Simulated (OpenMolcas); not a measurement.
**O, step by step**

We compute a series of 9 runs (ROHF/cc-pVDZ, CASSCF(6,4)/cc-pVDZ, CASPT2(6,4)/cc-pVDZ, CASPT2[IPEA 0](6,4)/cc-pVDZ, SC-NEVPT2(6,4)/cc-pVDZ, PC-NEVPT2(6,4)/cc-pVDZ, MC-PDFT[tPBE](6,4)/cc-pVDZ, MC-PDFT[ftPBE](6,4)/cc-pVDZ, and more) of O. 

Program for the calculation: OpenMolcas 26.06.

## (1) The energy at ROHF/cc-pVDZ (run 1)

step1.input

```
>>> EXPORT MOLCAS_PRINT=2

&GATEWAY
 BasLib
 $CurrDir
 Coord
 1
 bohr
 O      0.00000000     0.00000000     0.00000000
 Basis
 cc-pVDZ
 Group
 NoSym

&SEWARD

&SCF
 UHF
 Spin
 3
 PrOrbitals
 1 2

&RASSCF
 FileOrb
 $Project.UnaOrb
 Spin
 3
 Nactel
 2 0 0
 Inactive
 3
 Ras2
 2
 OutOrbitals
 Canonical
 OrbListing
 Few
```

The basis set cc-pVDZ is read from a file made from the Basis Set Exchange's data (not shown).

Launch:

```
$ export MOLCAS_MEM=1860
$ pymolcas step1.input > step1.log
```

Output:

```text
--- Start Module: gateway ---

                                              &GATEWAY

                       available to each process: 1.9 GB of memory, 1 thread

 Basis Set     1 Label: O.CC-PVDZ
 Basis set is read from library:.
 basistype.tbl is not found

++    Symmetry information:
      ---------------------

                    Character Table for C1

                             E
                    a        1  x, y, xy, Rz, z, xz, Ry, yz, Rx, I
--

++    Basis set information:
      ----------------------

      Basis set label: O.CC-PVDZ.........

      Electronic valence basis set:
      ------------------
      Associated Effective Charge   8.000000 au
      Associated Actual Charge      8.000000 au
      Nuclear Model: Point charge

      Shell  nPrim  nBasis  Cartesian Spherical Contaminant
         s       9       3        X
         p       4       2        X
         d       1       1                 X
--

++    Molecular structure info:
      -------------------------

                    ************************************************
                    **** Cartesian Coordinates / bohr, angstrom ****
                    ************************************************

     Center  Label                x              y              z                     x              y              z
        1      O1               0.000000       0.000000       0.000000              0.000000       0.000000       0.000000
--

            Nuclear Potential Energy              0.00000000 au

--- Stop Module: gateway /rc=_RC_ALL_IS_WELL_ ---

--- Start Module: seward ---

                                              &SEWARD

                       available to each process: 1.9 GB of memory, 1 thread

               SEWARD will generate:
                  Multipole Moment integrals up to order  2
                  Kinetic Energy integrals
                  Nuclear Attraction integrals (point charge)
                  One-Electron Hamiltonian integrals
                  Velocity integrals
                  Orbital angular momentum around (  0.0000   0.0000   0.0000 )
                  Velocity quadrupole around (  0.0000   0.0000   0.0000 )
                  Two-Electron Repulsion integrals

                   Integrals are discarded if absolute value <: 1.00E-14
                   Integral cutoff threshold is set to       <: 1.00E-16

            Nuclear Potential Energy              0.00000000 au

      Basis set specifications :
      Symmetry species         a
      Basis functions           14

--- Stop Module: seward /rc=_RC_ALL_IS_WELL_ ---
--- Module seward spent 1 second ---

--- Start Module: scf ---

                                                &SCF

                       available to each process: 1.9 GB of memory, 1 thread

++    Input section:
      --------------

      Header of the integral files:

      Cartesian coordinates in angstrom:
      -----------------------------------------------------
      No.  Label        X            Y            Z
      -----------------------------------------------------
       1   O1         0.00000000   0.00000000   0.00000000
      -----------------------------------------------------
      Nuclear repulsion energy =    0.00000000
--

++    Orbital specifications:
      -----------------------

      Symmetry species               1
                                     a
      Frozen orbitals                0
      Start temperature = 0.500
      End temperature   = 0.010
      Temperature Factor= 0.460
      Deleted orbitals               0
      Total number of orbitals      14
      Number of basis functions     14
--

      Molecular charge                           0.000

++    Optimization specifications:
      ----------------------------

      SCF Algorithm: Conventional USCF
      D(i)-D(i-1) density differences are used
      Number of density matrices in core                 5
      Maximum number of NDDO SCF iterations            400
      Maximum number of HF SCF iterations              400
      Threshold for SCF energy change             1.00E-09
      Threshold for density matrix                1.00E-04
      Threshold for Fock matrix                   1.50E-04
      Threshold for linear dependence             1.00E-09
      Threshold at which DIIS is turned on        1.50E-01
      Maximum depth in the DIIS procedure                5
      Maximum depth in the BFGS Hessian update          30
      Threshold at which QNR/C2DIIS is turned on  7.50E-02
      Threshold for Norm(delta) (QNR/C2DIIS)      1.00E-03
      All orbitals punched on: UHFORB
--

      Input vectors read from INPORB
      Orbital file label: *Guess orbitals

++ Convergence information
                               UHF SCF        iterations: Energy and convergence statistics

Iter     Tot. SCF        One-elec.       Two-elec.     Energy      Max Dij or  Max Fij      DNorm      TNorm      AccCon     Time
         Energy          Energy          Energy        Change      Delta Norm                                                in Sec.
   1   -74.294118518  -102.866984933    28.572866415   0.00E+00    6.83E-02*   1.14E-01*    3.68E+00   2.43E+01   None         0.
   2   -74.390468545  -102.723539778    28.333071233  -9.64E-02*   2.80E-02*   3.27E-02*    8.05E-01   2.42E+01   EDIIS        0.
   3   -74.577992720  -103.105397402    28.527404682  -1.88E-01*   1.07E-02*   2.55E-02*    2.74E-01   2.43E+01   EDIIS        0.
[... 10 lines of this table left out ...]
  14   -74.791554297  -103.269480085    28.477925788  -1.88E-03*   2.24E-02*   1.89E-02*    1.72E-01   2.44E+01   EDIIS        0.

[... 11 lines left out ...]
       Convergence after  20 Iterations
[... 3 lines left out ...]
 *                                             SCF/KS-DFT Program, Final results                                             *
 *                                                       Final Results                                                       *
[... 94 lines left out ...]
      Title: Natural orbitals
[... 27 lines left out ...]
      Dipole Moment (debye):
[... 31 lines left out ...]
      Nuclear repulsion energy =    0.00000000
[... 40 lines left out ...]
      highest root included in the CI            1
      max. size of the explicit Hamiltonian      1
--

++    Optimization specifications:
      ----------------------------

      RASSCF algorithm: Conventional
      Maximum number of macro iterations       200
      Maximum number of SX iterations          100
      Threshold for RASSCF energy            1.000E-08
      Threshold for max MO rotation          1.000E-01
      Threshold for max BLB element          1.000E-04
      Level shift parameter                  5.000E-01
      Make Quasi-Newton update
--

      The MO-coefficients are taken from the file:
      step1.UnaOrb
      Title:UHF natural orbitals

      Total molecular charge    0.00

      ************************************************************************************************************************
      *                                            Wave function control section                                             *
      ************************************************************************************************************************

                                         RASSCF iterations: Energy and convergence statistics
                                         ----------------------------------------------------

          iter iter root      energy       change     param      element    value   shift minimum  type update hh:mm:ss
 Nr of preliminary CI iterations:   1
        1   1    5    1   -74.78746984    0.00E+00  -2.66E-03    3   6 1  6.93E-03*  0.20   0.00    SX    NO    0:00:00
        2   1    4    1   -74.78750843   -3.86E-05* -5.28E-04    3   6 1  2.22E-03*  0.20   0.00    SX    NO    0:00:00
        3   1    4    1   -74.78751248   -4.05E-06*  2.78E-04    2   7 1  5.75E-04*  0.20   0.00    SX    NO    0:00:00
        4   1    4    1   -74.78751299   -5.10E-07* -8.39E-05    2   7 1  3.08E-04*  0.20   0.00    SX    NO    0:00:00
        5   1    4    1   -74.78751306   -7.24E-08* -5.21E-05    2   7 1  1.17E-04*  0.20   1.62    LS   YES    0:00:00
        6   1    4    1   -74.78751307   -1.25E-08* -6.95E-06    3   6 1 -4.07E-05   0.20   1.00    QN   YES    0:00:00
        7   1    4    1   -74.78751307   -6.17E-10  -2.49E-06    2   7 1  8.76E-06   0.20   1.05    QN   YES    0:00:00
      Convergence after  7 iterations
        8   1    4    1   -74.78751307   -4.95E-11  -2.49E-06    2   7 1  1.21E-06   0.20   1.05    QN   YES    0:00:00

      ************************************************************************************************************************
                                                      Wave function printout:
                       occupation of active orbitals, and spin coupling of open shells (u,d: Spin up or down)
      ************************************************************************************************************************

      Note: transformation to natural orbitals
      has been made, which may change the order of the CSFs.

      printout of CI-coefficients larger than  0.05 for root  1
      energy=     -74.787513
      conf/sym  11     Coeff  Weight
             1  uu   1.00000 1.00000

      Natural orbitals and occupation numbers for root  1
      sym 1:   1.000000   1.000000

      ************************************************************************************************************************
      *                                                    Final results                                                     *
      ************************************************************************************************************************

++    Final optimization conditions:
      ------------------------------

      Average CI energy                             -74.78751307
      RASSCF energy for state  1                    -74.78751307
      Super-CI energy                                -0.00000000
      RASSCF energy change                           -0.00000000
      Max change in MO coefficients              -6.309E-06
      Max non-diagonal density matrix element    -2.486E-06
      Maximum BLB matrix element                  1.208E-06
      (orbital pair   2,   7 in symmetry   1)
      Norm of electronic gradient            1.570E-06
--

      Final state energy(ies):
      ------------------------

::    RASSCF root number  1 Total energy:    -74.78751307

++    Molecular orbitals:
      -------------------

      All orbitals are eigenfunctions of the PT2 Fock matrix

      Molecular orbitals for symmetry species 1: a

      Orbital                 1         2         3         4         5
      Energy           -20.6650   -1.2386   -0.5569   -0.2566   -0.2566

     1 O1     1s         1.0000    0.0000    0.0000   -0.0000    0.0000
[... 12 lines of this table left out ...]
    14 O1     3d2+       0.0000   -0.0002   -0.0000   -0.0000   -0.0000
--

      Von Neumann Entropy (Root   1) =  1.00000

      Mulliken population analysis for root number:  1
      -----------------------------------------------

++    Molecular charges:
      ------------------

      Mulliken charges per centre and basis function type
      ---------------------------------------------------

                O1
      1s       4.0000
      2px      1.1720
      2pz      1.8146
      2py      1.0134
      3d2+     0.0000
      3d1+     0.0000
      3d0      0.0000
      3d1-     0.0000
      3d2-     0.0000
      Total    8.0000

      N-E     -0.0000

      Total electronic charge=    8.000000

      Total            charge=   -0.000000
--

      Expectation values of various properties for root number:  1
      -----------------------------------------------------------

++    Molecular properties:
      ---------------------

      Charge (e):
                      =   -0.0000
      Dipole Moment (debye):
      Origin of the operator (angstrom)=    0.0000    0.0000    0.0000
                   X= -2.1110E-16               Y=  7.3574E-17               Z=  3.0530E-16           Total=  3.7840E-16
      Quadrupole Moment (debye*angstrom):
      Origin of the operator (angstrom)=    0.0000    0.0000    0.0000
                  XX= -4.7009E+00              XY=  5.4918E-02              XZ=  4.2826E-01              YY= -4.5194E+00
                  YZ= -1.1953E-01              ZZ= -5.4362E+00
      In traceless form (debye*angstrom)
                  XX=  2.7696E-01              XY=  8.2377E-02              XZ=  6.4239E-01              YY=  5.4912E-01
                  YZ= -1.7930E-01              ZZ= -8.2608E-01
--

      Mulliken spin population analysis for root number:  1
      ---------------------------------------------------

++    Molecular charges:
      ------------------

      Mulliken spin population per centre and basis function type
      ---------------------------------------------------

                O1
      1s       0.0000
      2px      0.8280
      2pz      0.1854
      2py      0.9866
      3d2+     0.0000
      3d1+     0.0000
      3d0      0.0000
      3d1-     0.0000
      3d2-     0.0000
      Total    2.0000

      Total electronic spin=    2.000000
--

      Canonical orbitals are written to the RASORB file
      Natural orbitals for root   1 are written to the RASORB.1 file
      Spin density orbitals for root   1 are written to the SPDORB.1 file

--- Stop Module: rasscf /rc=_RC_ALL_IS_WELL_ ---
--- Module rasscf spent 1 second ---

.##################.
.# Happy landing! #.
.##################.

    Timing: Wall=4.52 User=3.51 System=0.89
```

Wall time 5.1 s (1 thread of AMD EPYC 7R43 (Zen 3), shared host); peak memory 0.37 GiB.

## (2) The O atom: a single-point energy at CASSCF(6,4)/cc-pVDZ (run 2)

step2.inp

```
&GATEWAY
BasLib=$CurrDir
Coord
1
bohr
O      0.00000000     0.00000000     0.00000000
Basis=cc-pVDZ
Group=NoSym
&SEWARD
&RASSCF
FileOrb=$CurrDir/step1.RasOrb
Spin=3
Nactel=6 0 0
Inactive=1
Ras2=4
OrbListing=Few
```

The basis set cc-pVDZ is read from a file made from the Basis Set Exchange's data (not shown).

Run the same way, it converges to -74.78751 Eh (log not shown).

Runs 3 to 4 aren't shown in full; the table further down has their settings and results.

## (3) The O atom: a single-point energy at SC-NEVPT2(6,4)/cc-pVDZ (run 5)

step5.inp

```
>>> EXPORT MOLCAS_PRINT=2

&gateway
 baslib=$CurrDir
 coord
 1
 bohr
 O      0.00000000     0.00000000     0.00000000
 basis=cc-pVDZ
 group=NoSym

&seward

&rasscf
 fileorb=$CurrDir/step2.RasOrb
 spin=3
 nactel=6 0 0
 inactive=1
 ras2=4
 orblisting=Few

&caspt2
 sc-nevpt2
 frozen=1
```

The basis set cc-pVDZ is read from a file made from the Basis Set Exchange's data (not shown).

Run the same way, it converges to -74.88560 Eh (log not shown).

Runs 6 to 8 aren't shown in full; the table further down has their settings and results.

## (4) The O atom: the energy at MRCI(6,4)/cc-pVDZ (run 9)

step9.inp

```
>>> EXPORT MOLCAS_PRINT=2
&GATEWAY
BasLib=$CurrDir
Coord
1
bohr
O      0.00000000     0.00000000     0.00000000
Basis=cc-pVDZ
Group=NoSym
&SEWARD
&RASSCF
FileOrb=$CurrDir/step2.RasOrb
Spin=3
Nactel=6 0 0
Inactive=1
Ras2=4
OrbListing=Few
&MOTRA
LumOrb
Frozen=1
&GUGA
Electrons=6
Spin=3
Inactive=0
Active=4
CIAll=1
&MRCI
SDCI
```

The basis set cc-pVDZ is read from a file made from the Basis Set Exchange's data (not shown).

Run the same way, it converges to -74.90738 Eh (log not shown).

## (5) The series

```
run                        level   active rule  inactive  energy (Eh)  dipole moment (D) of the reference  wall time
  1                 ROHF/cc-pVDZ             –         –   -74.787513                                0.00      5.1 s
  2          CASSCF(6,4)/cc-pVDZ  full valence         1   -74.787513                                0.00      3.3 s
  3          CASPT2(6,4)/cc-pVDZ  full valence         1   -74.897766                                0.00      3.9 s
  4  CASPT2[IPEA 0](6,4)/cc-pVDZ  full valence         1   -74.901541                                0.00      3.6 s
  5       SC-NEVPT2(6,4)/cc-pVDZ  full valence         1   -74.885604                                0.00      3.9 s
  6       PC-NEVPT2(6,4)/cc-pVDZ  full valence         1   -74.885790                                0.00      3.3 s
  7   MC-PDFT[tPBE](6,4)/cc-pVDZ  full valence         1   -74.970751                                0.00      3.6 s
  8  MC-PDFT[ftPBE](6,4)/cc-pVDZ  full valence         1   -74.994677                                0.00      3.6 s
  9            MRCI(6,4)/cc-pVDZ  full valence         1   -74.907381                                0.00      3.6 s
```

## (6) Results

```
                                     quantity         value
                  O atom, run 9: total energy  -74.90738 Eh
O atom, run 9: dipole moment (CASSCF density)        0.00 D
```

What this shows: Below the ROHF energy at the same shape and in the same basis (cc-pVDZ): CASSCF(6,4) +0.0 mEh; CASPT2(6,4) -110.3 mEh; CASPT2[IPEA 0](6,4) -114.0 mEh; SC-NEVPT2(6,4) -98.1 mEh; PC-NEVPT2(6,4) -98.3 mEh; MRCI(6,4) -119.9 mEh. Active-space methods hold only the correlation inside their space unless a perturbation or CI step follows. All runs together took 34 s, the longest 5.1 s.
